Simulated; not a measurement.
# CH2OSSe: the cost of one run

Computed with an electronic-structure code, Gaussian basis.

Levels: PBE-D4, revPBE-D4, BLYP-D4, r2SCAN-D4, B97M-V, PBE0-D4, B3LYP-D4, HSE06-D4, wB97X-V, wB97M-V, B2PLYP, Hartree-Fock, MP2, CCSD, CCSD(T). The reference is CCSD(T) extrapolated to the basis limit. For elements past Ar these valence bases correlate outer-core shells poorly and lack relativity, so that limit is rough.

Cores are frozen in the correlated methods. Filled d shells of the heavier atoms are correlated. B3LYP uses VWN-RPA correlation. B2PLYP carries no dispersion term here.

176 further runs of the same task are left out: 176 set aside as unsound or not needed. Runs told in other sessions of the task aren't counted.

## (1) The starting structure

The pair, from a GFN2-xTB docking trial: 6 atoms, charge 0, spin multiplicity 1.

Atoms are counted from 1 here; the program's logs count them from 0.

Bond lengths: Se1–H2 1.441 Å, Se1–H3 1.439 Å, O4–C5 1.154 Å, C5–S6 1.538 Å. Angles: H2–Se1–H3 91.0°, O4–C5–S6 178.9°.

Geometry (Å):

```mol
CH2OSSe
  3D, bonds by distance, orders not assigned

  6  4  0  0  0  0  0  0  0  0999 V2000
   -0.1216   -0.6554   -1.6075 Se  0  0
   -0.3465   -0.3063   -2.9878 H   0  0
   -0.1999    0.7272   -1.2177 H   0  0
    0.4913   -0.9148    1.1723 O   0  0
    0.2501   -0.0262    1.8683 C   0  0
   -0.0733    1.1755    2.7724 S   0  0
  1  2  8  0
  1  3  8  0
  4  5  8  0
  5  6  8  0
M  END
```

Atoms 1 to 3 are fragment A (H2Se), the rest fragment B (COS).

## (2) A first relaxation in a small basis

File pre/in.yaml:

```yaml
crystal:
  periodic: [false, false, false]
  atoms:
    - {symbol: Se, position_ang: [-0.121600, -0.655400, -1.607500]}
    - {symbol: H, position_ang: [-0.346500, -0.306300, -2.987800]}
    - {symbol: H, position_ang: [-0.199900, 0.727200, -1.217700]}
    - {symbol: O, position_ang: [0.491300, -0.914800, 1.172300]}
    - {symbol: C, position_ang: [0.250100, -0.026200, 1.868300]}
    - {symbol: S, position_ang: [-0.073300, 1.175500, 2.772400]}
basis:
  gaussian: {orbitals: def2-SVP}
hamiltonian: {xc: pbe, dispersion: d4}
relax: {f_tol: 0.03, max_steps: 250}
```

On the command line:

```
$ dft run in.yaml --threads 4 --pin off --events-out ev --progress --plain --max-ram 9574MiB
```

**Question.** How long does this run take on 4 threads of Arm Neoverse N1, shared host?

About 18 s.
